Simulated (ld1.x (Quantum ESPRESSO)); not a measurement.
# Pseudopotential generation for antimony: ultrasoft, PBEsol

Do these settings give a usable potential? It is generated, then checked for transferability, scattering, ghosts and hardness.

Method: ld1.x (Quantum ESPRESSO) 7.5, PBEsol, scalar-relativistic.

## 1. Settings

The settings as typed:

| Property | Result |
| --- | --- |
| element | antimony (Sb, Z = 51) |
| type | ultrasoft |
| frozen core | [Ar] 3d10 |
| valence charge | 23 |
| reference configuration | 4s2 4p6 4d10 5s2 5p3 |
| partial waves | 4s (bound): rcut 1.00, rcutus 1.05 bohr; 5s (bound): rcut 1.00, rcutus 1.05 bohr; 4p (bound): rcut 1.15, rcutus 1.40 bohr; 5p (bound): rcut 1.15, rcutus 1.40 bohr; 4d (bound): rcut 0.90, rcutus 1.20 bohr; 4d channel at -1.35 Ry: rcut 0.90, rcutus 1.20 bohr |
| local potential | all-electron potential smoothed inside 1.05 bohr (lloc = -2) |
| core correction | Bessel-smoothed model core inside 0.90 bohr |
| augmentation charge | PSQ, radius 0.70 bohr |

An earlier all-electron run gives the scale for the radii.

All-electron outer shells of the reference configuration (PBEsol, scalar-relativistic, ld1.x):

```csv
shell,level (eV),outermost node (bohr),outermost maximum (bohr)
3p,-750.06,0.13,0.29
3d,-515.82,–,0.24
4s,-148.62,0.39,0.73
4p,-101.63,0.39,0.76
4d,-33.45,0.38,0.84
5s,-12.88,0.95,1.90
5p,-4.84,1.04,2.35
```

## 2. Generation

Sb.in reads:

```
 &input
   title='Sb', zed=51., rel=1, dft='PBESOL', iswitch=3,
   config='[Kr] 4d10 5s2 5p3',
   nld=3, rlderiv=1.55, eminld=-13.0, emaxld=5.0, deld=0.04
 /
 &inputp
   pseudotype=3, tm=.true., lloc=-2, rcloc=1.05,
   nlcc=.true., new_core_ps=.true., rcore=0.90,
   which_augfun='PSQ', rmatch_augfun=0.70,
   file_pseudopw='Sb.UPF', file_wfcaegen='ae.wfc', file_wfcncgen='nc.wfc', file_beta='beta', file_chi='chi', file_wfcusgen='us.wfc'
 /
6
4S  1  0   2.00   0.00  1.00  1.05  0.0
5S  2  0   2.00   0.00  1.00  1.05  0.0
4P  2  1   6.00   0.00  1.15  1.40  0.0
5P  3  1   3.00   0.00  1.15  1.40  0.0
4D  3  2  10.00   0.00  0.90  1.20  0.0
4D  3  2   0.00  -1.35  0.90  1.20  0.0
 &test
   configts(1)='4s2 4p6 4d10 5s2 5p3'
 /
```

Launch:

```bash
ld1.x < Sb.in > Sb.out
```

Output in Sb.out (without the banner and most projector matrices):

```text
     Program LD1 v.7.5
     --------------------------- All-electron run ----------------------------

     Sb
     scalar relativistic calculation

     atomic number is 51.00
     dft =PBESOL   lsd =0 sic =0 latt =0  beta=0.20 tr2=1.0E-14
     Exchange-correlation= PBESOL
                           (   1   4  10   8   0   0   0)
     mesh =1243 r(mesh) =  98.80758 a.u. xmin = -7.00 dx = 0.01250
     1 Ry =  13.60569312 eV, c = 137.03599908

     n l     nl                  e(Ry)          e(Ha)          e(eV)
     1 0     1S 1( 2.00)     -2226.2852     -1113.1426    -30290.1528
     2 0     2S 1( 2.00)      -338.7937      -169.3969     -4609.5235
     2 1     2P 1( 6.00)      -304.2004      -152.1002     -4138.8569
     3 0     3S 1( 2.00)       -66.4028       -33.2014      -903.4562
     3 1     3P 1( 6.00)       -55.1282       -27.5641      -750.0568
     4 0     4S 1( 2.00)       -10.9233        -5.4616      -148.6187
     4 1     4P 1( 6.00)        -7.4696        -3.7348      -101.6291
     3 2     3D 1(10.00)       -37.9122       -18.9561      -515.8217
     4 2     4D 1(10.00)        -2.4585        -1.2293       -33.4500
     5 0     5S 1( 2.00)        -0.9464        -0.4732       -12.8759
     5 1     5P 1( 3.00)        -0.3560        -0.1780        -4.8441

     final scf error:  4.5E-16 reached in  26 iterations

     Etot =  -12957.259597 Ry,   -6478.629799 Ha, -176292.497798 eV

     Ekin =   13551.099363 Ry,    6775.549682 Ha,  184372.099418 eV
     Encl =  -31344.154920 Ry,  -15672.077460 Ha, -426458.953045 eV
     Eh   =    5170.305457 Ry,    2585.152728 Ha,   70345.589396 eV
     Exc  =    -334.509497 Ry,    -167.254749 Ha,   -4551.233567 eV

     normalization and overlap integrals

     s(1S/1S) =  1.000000  <r> =   0.0284  <r2> =    0.0011  r(max) =   0.0184
     s(2S/2S) =  1.000000  <r> =   0.1227  <r2> =    0.0177  r(max) =   0.1034
     s(2P/2P) =  1.000000  <r> =   0.1071  <r2> =    0.0140  r(max) =   0.0826
     s(3S/3S) =  1.000000  <r> =   0.3308  <r2> =    0.1251  r(max) =   0.2991
     s(3P/3P) =  1.000000  <r> =   0.3289  <r2> =    0.1255  r(max) =   0.2918
     s(4S/4S) =  1.000000  <r> =   0.7908  <r2> =    0.7074  r(max) =   0.7266
     s(4P/4P) =  1.000000  <r> =   0.8525  <r2> =    0.8298  r(max) =   0.7639
     s(3D/3D) =  1.000000  <r> =   0.3055  <r2> =    0.1107  r(max) =   0.2449
     s(4D/4D) =  1.000000  <r> =   1.0310  <r2> =    1.2571  r(max) =   0.8442
     s(5S/5S) =  1.000000  <r> =   2.2237  <r2> =    5.6328  r(max) =   1.9025
     s(5P/5P) =  1.000000  <r> =   2.9067  <r2> =    9.8387  r(max) =   2.3530

     ------------------------ End of All-electron run ------------------------

     --------------------- Generating US pseudopotential ---------------------

      Generating local potential from pseudized AE potential:
      Matching radius rcloc =   1.0500
      Enforcing V''(0)=0 (lloc=-2)

      Local pseudo, rcloc= 1.044 Estimated cut-off energy=    28.95 Ry

      Computing core charge for nlcc:

       r > 0.91 : true rho core
      Core charge pseudized with two Bessel functions
      Integrated core pseudo-charge :   1.45
      Wfc-us  4S rcutus= 1.044  Estimated cut-off energy=    47.82 Ry
      Wfc-us  5S rcutus= 1.044  Estimated cut-off energy=    86.36 Ry
      Wfc-us  4P rcutus= 1.409  Estimated cut-off energy=    43.54 Ry
      Wfc-us  5P rcutus= 1.409  Estimated cut-off energy=    81.15 Ry
      Wfc-us  4D rcutus= 1.213  Estimated cut-off energy=    79.03 Ry
      Wfc-us  4D rcutus= 1.213  Estimated cut-off energy=    83.65 Ry

     Q pseudized with Bessel functions
     Expected ecutrho=     741.4555 due to l1=  2   l2=  2

     ------------------- End of pseudopotential generation -------------------

     [... the all-electron block is printed once more ...]


     Computing logarithmic derivative in   1.54797
     Computing logarithmic derivative in   1.54797
     Computing the partial wave expansion
     R is outside the sphere for l=    0 j= 0.00
     R is outside the sphere for l=    0 j= 0.00
     R is outside the sphere for l=    1 j= 0.00
     R is outside the sphere for l=    1 j= 0.00
     R is outside the sphere for l=    2 j= 0.00
     R is outside the sphere for l=    2 j= 0.00

     ---------------------- Testing the pseudopotential ----------------------

     Sb
     scalar relativistic calculation

     atomic number is 51.00   valence charge is 23.00
     dft =PBESOL   lsd =0 sic =0 latt =0  beta=0.20 tr2=1.0E-14
     mesh =1243 r(mesh) =  98.80758 xmin = -7.00 dx = 0.01250

     n l     nl             e AE (Ry)        e PS (Ry)    De AE-PS (Ry)
     1 0     4S   1( 2.00)      -10.92327      -10.92296       -0.00032
     2 1     4P   1( 6.00)       -7.46960       -7.46932       -0.00028
     3 2     4D   1(10.00)       -2.45853       -2.45832       -0.00021
     2 0     5S   1( 2.00)       -0.94636       -0.94627       -0.00009
     3 1     5P   1( 3.00)       -0.35604       -0.35600       -0.00003

     eps = 8.4E-15  iter = 20

     Etot =  -12957.259597 Ry,   -6478.629799 Ha, -176292.497798 eV
     Etotps =  -482.458044 Ry,    -241.229022 Ha,   -6564.176086 eV

     Ekin =     172.981374 Ry,      86.490687 Ha,    2353.531491 eV
     Encl =   -1003.377754 Ry,    -501.688877 Ha,  -13651.649812 eV
     Ehrt =     396.538012 Ry,     198.269006 Ha,    5395.174510 eV
     Ecxc =     -42.129555 Ry,     -21.064777 Ha,    -573.201793 eV
     (Ecc =      -2.485501 Ry,      -1.242750 Ha,     -33.816962 eV)
     Epseu=      -6.470121 Ry,      -3.235061 Ha,     -88.030481 eV

     ---------------------- End of pseudopotential test ----------------------
```

It took 6 s on 1 thread of Neoverse-V1, shared host. This counts the later configuration tests of the new file too.

Partial waves on a coarse radial grid (AE all-electron, PS pseudo):

```csv
r (bohr),5p AE,5p PS
0.070,0.1188,0.0256
0.140,-0.0405,0.0986
0.210,-0.1703,0.2078
0.280,-0.1603,0.3368
0.350,-0.0595,0.4665
0.420,0.0668,0.5781
0.490,0.1762,0.6561
0.560,0.2498,0.6904
0.630,0.2837,0.6774
0.700,0.2819,0.6204
0.770,0.2516,0.5275
0.840,0.2009,0.4110
0.910,0.1369,0.2837
0.980,0.0654,0.1574
1.050,-0.0090,0.0410
1.120,-0.0833,-0.0610
1.190,-0.1549,-0.1478
1.260,-0.2226,-0.2214
1.330,-0.2852,-0.2852
1.400,-0.3424,-0.3424
1.470,-0.3938,-0.3938
1.540,-0.4397,-0.4397
1.610,-0.4799,-0.4799
1.680,-0.5150,-0.5150
1.750,-0.5450,-0.5450
1.820,-0.5704,-0.5704
```

## 3. Configuration tests

Sb.test.in reads:

```
 &input
   title='Sb', zed=51., rel=1, dft='PBESOL', iswitch=2,
   config='[Kr] 4d10 5s2 5p3'
 /
 &test
   file_pseudo='Sb.UPF', nconf=8,
   configts(1)='4s2 4p6 4d10 5s2 5p3',
   configts(2)='4s2 4p6 4d10 5s2 5p2',
   configts(3)='4s2 4p6 4d10 5s2 5p1',
   configts(4)='4s2 4p6 4d10 5s2 5p0',
   configts(5)='4s2 4p6 4d9 5s2 5p4',
   configts(6)='4s2 4p6 4d10 5s1 5p3',
   configts(7)='4s2 4p6 4d10 5s2 5p3.3',
   configts(8)='4s2 4p6 4d10 5s1 5p4'
 /
```

Launch:

```bash
ld1.x < Sb.test.in > Sb.test.out
```

Sb.test.out, the pseudopotential blocks:

```text
     ---------------------- Testing the pseudopotential ----------------------

     Sb
     scalar relativistic calculation

     atomic number is 51.00   valence charge is 23.00
     dft =PBESOL   lsd =0 sic =0 latt =0  beta=0.20 tr2=1.0E-14
     mesh =1243 r(mesh) =  98.80758 xmin = -7.00 dx = 0.01250

     n l     nl             e AE (Ry)        e PS (Ry)    De AE-PS (Ry)
     1 0     4S   1( 2.00)      -10.92327      -10.92296       -0.00032
     2 1     4P   1( 6.00)       -7.46960       -7.46932       -0.00028
     3 2     4D   1(10.00)       -2.45853       -2.45832       -0.00021
     2 0     5S   1( 2.00)       -0.94636       -0.94627       -0.00009
     3 1     5P   1( 3.00)       -0.35604       -0.35600       -0.00003

     eps = 3.8E-15  iter = 42

     Etot =  -12957.259598 Ry,   -6478.629799 Ha, -176292.497799 eV
     Etotps =  -482.458044 Ry,    -241.229022 Ha,   -6564.176089 eV

     Ekin =     172.981374 Ry,      86.490687 Ha,    2353.531486 eV
     Encl =   -1003.377754 Ry,    -501.688877 Ha,  -13651.649812 eV
     Ehrt =     396.538013 Ry,     198.269006 Ha,    5395.174511 eV
     Ecxc =     -42.129555 Ry,     -21.064777 Ha,    -573.201793 eV
     (Ecc =      -2.485501 Ry,      -1.242750 Ha,     -33.816962 eV)
     Epseu=      -6.470121 Ry,      -3.235060 Ha,     -88.030481 eV

     ---------------------- End of pseudopotential test ----------------------

     ---------------------- Testing the pseudopotential ----------------------

     Sb
     [...]
     n l     nl             e AE (Ry)        e PS (Ry)    De AE-PS (Ry)
     1 0     4S   1( 2.00)      -11.55149      -11.55134       -0.00015
     2 1     4P   1( 6.00)       -8.09763       -8.09735       -0.00027
     3 2     4D   1(10.00)       -3.08460       -3.08443       -0.00017
     2 0     5S   1( 2.00)       -1.52208       -1.52199       -0.00009
     3 1     5P   1( 2.00)       -0.88420       -0.88417       -0.00003

     eps = 8.1E-15  iter = 15

     Etot =  -12956.646314 Ry,   -6478.323157 Ha, -176284.153656 eV
     Etotps =  -481.844644 Ry,    -240.922322 Ha,   -6555.830361 eV
     dEtot_ae =       0.613283 Ry
     dEtot_ps =       0.613400 Ry,   Delta E=      -0.000116 Ry

     [...]
     ---------------------- End of pseudopotential test ----------------------

     ---------------------- Testing the pseudopotential ----------------------

     Sb
     [...]
     n l     nl             e AE (Ry)        e PS (Ry)    De AE-PS (Ry)
     1 0     4S   1( 2.00)      -12.28154      -12.28167        0.00013
     2 1     4P   1( 6.00)       -8.82709       -8.82678       -0.00031
     3 2     4D   1(10.00)       -3.80979       -3.80967       -0.00012
     2 0     5S   1( 2.00)       -2.16863       -2.16857       -0.00006
     3 1     5P   1( 1.00)       -1.47929       -1.47930        0.00001

     eps = 9.8E-15  iter = 12

     Etot =  -12955.469481 Ry,   -6477.734741 Ha, -176268.142026 eV
     Etotps =  -480.667533 Ry,    -240.333767 Ha,   -6539.814948 eV
     dEtot_ae =       1.790116 Ry
     dEtot_ps =       1.790511 Ry,   Delta E=      -0.000395 Ry

     [...]
     ---------------------- End of pseudopotential test ----------------------

     ---------------------- Testing the pseudopotential ----------------------

     Sb
     [...]
     n l     nl             e AE (Ry)        e PS (Ry)    De AE-PS (Ry)
     1 0     4S   1( 2.00)      -13.09297      -13.09346        0.00049
     2 1     4P   1( 6.00)       -9.63743       -9.63697       -0.00046
     3 2     4D   1(10.00)       -4.61309       -4.61296       -0.00013
     2 0     5S   1( 2.00)       -2.86490       -2.86488       -0.00001
     3 1     5P   1( 0.00)       -2.12153       -2.12161        0.00008

     eps = 3.2E-15  iter = 16

     Etot =  -12953.672829 Ry,   -6476.836415 Ha, -176243.697332 eV
     Etotps =  -478.870373 Ry,    -239.435187 Ha,   -6515.363347 eV
     dEtot_ae =       3.586768 Ry
     dEtot_ps =       3.587670 Ry,   Delta E=      -0.000902 Ry

     [...]
     ---------------------- End of pseudopotential test ----------------------

     ---------------------- Testing the pseudopotential ----------------------

     Sb
     [...]
     n l     nl             e AE (Ry)        e PS (Ry)    De AE-PS (Ry)
     1 0     4S   1( 2.00)      -11.44604      -11.44494       -0.00110
     2 1     4P   1( 6.00)       -7.96998       -7.96930       -0.00067
     3 2     4D   1( 9.00)       -2.89720       -2.89655       -0.00065
     2 0     5S   1( 2.00)       -1.08381       -1.08392        0.00011
     3 1     5P   1( 4.00)       -0.43450       -0.43449       -0.00000

     eps = 2.3E-15  iter = 22

     Etot =  -12954.977751 Ry,   -6477.488876 Ha, -176261.451700 eV
     Etotps =  -480.176008 Ry,    -240.088004 Ha,   -6533.127416 eV
     dEtot_ae =       2.281846 Ry
     dEtot_ps =       2.282035 Ry,   Delta E=      -0.000189 Ry

     [...]
     ---------------------- End of pseudopotential test ----------------------

     ---------------------- Testing the pseudopotential ----------------------

     Sb
     [...]
     n l     nl             e AE (Ry)        e PS (Ry)    De AE-PS (Ry)
     1 0     4S   1( 2.00)      -11.66049      -11.66024       -0.00024
     2 1     4P   1( 6.00)       -8.20591       -8.20575       -0.00016
     3 2     4D   1(10.00)       -3.18822       -3.18815       -0.00007
     2 0     5S   1( 1.00)       -1.58275       -1.58270       -0.00005
     3 1     5P   1( 3.00)       -0.93236       -0.93233       -0.00003

     eps = 9.2E-15  iter = 20

     Etot =  -12956.002182 Ry,   -6478.001091 Ha, -176275.389786 eV
     Etotps =  -481.200505 Ry,    -240.600253 Ha,   -6547.066407 eV
     dEtot_ae =       1.257416 Ry
     dEtot_ps =       1.257538 Ry,   Delta E=      -0.000123 Ry

     [...]
     ---------------------- End of pseudopotential test ----------------------

     ---------------------- Testing the pseudopotential ----------------------

     Sb
     [...]
     n l     nl             e AE (Ry)        e PS (Ry)    De AE-PS (Ry)
     1 0     4S   1( 2.00)      -10.76018      -10.75983       -0.00034
     2 1     4P   1( 6.00)       -7.30651       -7.30622       -0.00029
     3 2     4D   1(10.00)       -2.29565       -2.29544       -0.00021
     2 0     5S   1( 2.00)       -0.79277       -0.79269       -0.00008
     3 1     5P   1( 3.30)       -0.21537       -0.21534       -0.00003

     eps = 8.4E-15  iter =  7

     Etot =  -12957.345042 Ry,   -6478.672521 Ha, -176293.660329 eV
     Etotps =  -482.543499 Ry,    -241.271750 Ha,   -6565.338769 eV
     dEtot_ae =      -0.085444 Ry
     dEtot_ps =      -0.085455 Ry,   Delta E=       0.000011 Ry

     [...]
     ---------------------- End of pseudopotential test ----------------------

     ---------------------- Testing the pseudopotential ----------------------

     Sb
     [...]
     n l     nl             e AE (Ry)        e PS (Ry)    De AE-PS (Ry)
     1 0     4S   1( 2.00)      -11.03113      -11.03072       -0.00041
     2 1     4P   1( 6.00)       -7.57681       -7.57662       -0.00020
     3 2     4D   1(10.00)       -2.56129       -2.56117       -0.00013
     2 0     5S   1( 1.00)       -1.00500       -1.00494       -0.00006
     3 1     5P   1( 4.00)       -0.39863       -0.39859       -0.00003

     eps = 1.4E-15  iter = 18

     Etot =  -12956.661195 Ry,   -6478.330597 Ha, -176284.356111 eV
     Etotps =  -481.859631 Ry,    -240.929816 Ha,   -6556.034268 eV
     dEtot_ae =       0.598403 Ry
     dEtot_ps =       0.598413 Ry,   Delta E=      -0.000010 Ry

     [...]
     ---------------------- End of pseudopotential test ----------------------
```

Energies count from the reference configuration 4s2 4p6 4d10 5s2 5p3; the error is all-electron less pseudo. The frozen-core shift comes from a second all-electron run, not shown, with the core orbitals held at their reference shape; it is that run's ΔE less the relaxed one.

| valence configuration | charge | ΔE all-electron (eV) | error AE − PS (meV) | frozen-core shift (meV) |
| --- | --- | --- | --- | --- |
| 4s2 4p6 4d10 5s2 5p2 | +1 | 8.344 | -1.6 | +1.4 |
| 4s2 4p6 4d10 5s2 5p1 | +2 | 24.356 | -5.4 | +4.1 |
| 4s2 4p6 4d10 5s2 5p0 | +3 | 48.800 | -12 | +8.7 |
| 4s2 4p6 4d9 5s2 5p4 | 0 | 31.046 | -2.6 | -5.3 |
| 4s2 4p6 4d10 5s1 5p3 | +1 | 17.108 | -1.7 | +1.6 |
| 4s2 4p6 4d10 5s2 5p3.3 | -0.3 | -1.163 | +0.1 | -0.2 |
| 4s2 4p6 4d10 5s1 5p4 | 0 | 8.142 | -0.1 | +0.3 |

## 4. Scattering by logarithmic derivatives

Taken from the files of the generation run. The phase is arctan(r·u′/u) with u = r·R, unwrapped, with energies in Ry. A pole is an energy at which the radial function vanishes at the test radius. The pseudo phase is shifted by a multiple of π to meet the all-electron one at the reference energy. Levels narrower than the energy grid can be missing from the poles. The last column is the largest difference on the grid between −1 and +1 Ry.

| channel | radius (bohr) | reference (Ry) | poles AE | poles PS | window around the reference with phases within 0.05 rad (Ry) | largest difference near zero (rad) |
| --- | --- | --- | --- | --- | --- | --- |
| s | 1.55 | -0.95 | -10.54 | -10.54 | the whole range | 0.001 |
| p | 1.55 | -0.36 | -6.83 | -6.83 | below 3.5 | 0.001 |
| d | 1.55 | -2.46 | -1.08 | -1.08 | the whole range | 0.000 |

Phases (rad) along the scan:

```csv
E (Ry),p AE,p PS,s AE,s PS
-13.00,1.349,1.350,1.294,1.294
-12.04,1.330,1.332,1.180,1.180
-11.08,1.303,1.305,-1.055,-1.055
-10.12,1.258,1.260,-1.655,-1.655
-9.16,1.155,1.157,-1.729,-1.729
-8.20,0.533,0.539,-1.768,-1.767
-7.24,-1.442,-1.442,-1.798,-1.798
-6.28,-1.653,-1.652,-1.829,-1.829
-5.32,-1.726,-1.725,-1.863,-1.863
-4.36,-1.773,-1.773,-1.906,-1.906
-3.40,-1.815,-1.815,-1.962,-1.962
-2.44,-1.860,-1.859,-2.043,-2.043
-1.48,-1.914,-1.914,-2.170,-2.170
-0.52,-1.986,-1.986,-2.394,-2.394
0.44,-2.095,-2.094,-2.820,-2.821
1.40,-2.275,-2.272,-3.467,-3.469
2.36,-2.614,-2.600,-3.980,-3.982
3.32,-3.211,-3.167,-4.255,-4.257
4.28,-3.818,-3.763,-4.406,-4.408
```

## 5. Plane-wave convergence, by spherical Bessel functions

This step uses the generator's waves and projectors in a separate script. Basis: spherical Bessel functions vanishing at 20 bohr, q² up to the cutoff; potential fixed at the reference.

All-electron valence levels (Ry): 4s -10.9233, 5s -0.9464, 4p -7.4696, 5p -0.3560, 4d -2.4585. The lowest levels of each channel (Ry) by cutoff; the last column sums, over occupied levels, occupation times the distance from the level at 400 Ry. A positive value at high cutoff is not a bound level.

```csv
cutoff (Ry),s #1,s #2,p #1,p #2,d #1,f #1,Σ f·Δε (mRy)
8,-8.5478,-0.5890,-4.9573,-0.1095,-0.0679,0.1100,45186.7
15,-10.0810,-0.8224,-6.8877,-0.2112,-0.4700,0.1100,25745.0
30,-10.8518,-0.9423,-7.4408,-0.2782,-1.6849,0.1100,8294.9
45,-10.9183,-0.9463,-7.4684,-0.3193,-2.3130,0.1100,1584.0
70,-10.9230,-0.9463,-7.4693,-0.3549,-2.4562,0.1100,30.4
100,-10.9231,-0.9464,-7.4695,-0.3558,-2.4577,0.1100,11.1
110,-10.9232,-0.9464,-7.4696,-0.3559,-2.4581,0.1100,6.4
160,-10.9233,-0.9464,-7.4696,-0.3560,-2.4585,0.1100,1.4
180,-10.9233,-0.9464,-7.4696,-0.3560,-2.4585,0.1100,0.7
230,-10.9234,-0.9464,-7.4696,-0.3560,-2.4586,0.1100,0.3
400,-10.9234,-0.9464,-7.4696,-0.3561,-2.4586,0.1100,0.0
```

The sum stays within 10 mRy from 110 Ry and within 1 mRy from 180 Ry. The sum leaves out empty levels, which can need more. Ghost test: no level below the all-electron spectrum of its channel (s, p, d, f tested).

## 6. Summary of results

| quantity | value |
| --- | --- |
| cutoffs for 10 and 1 mRy, occupied levels | 110 Ry and 180 Ry |
| bound ghosts | none found |
| largest test error (AE − PS) | -12 meV, for 4s2 4p6 4d10 5s2 5p0 |
| largest phase difference near zero energy, channels read | 0.001 rad |
| lowest eigenvalue of the overlap (Bessel basis) | 0.003 (p) |
| density cutoff estimated by the generator | 741 Ry |

What this shows: The overlap operator is nearly singular (0.003). By total energies transferability is good: the largest error is 12 meV on 48.8 eV, for 4s2 4p6 4d10 5s2 5p0. Freezing the core accounts for most of it. It counts as hard, with 110 Ry needed at the looser tolerance. The slowest occupied level is 4d: taken alone it needs 100 Ry to come within 1 mRy, against 80 Ry for 5p. No bound ghost shows below the valence levels. Near zero energy the phases of the channels with partial waves agree within 0.001 rad. All of this concerns the isolated atom, not yet a solid.
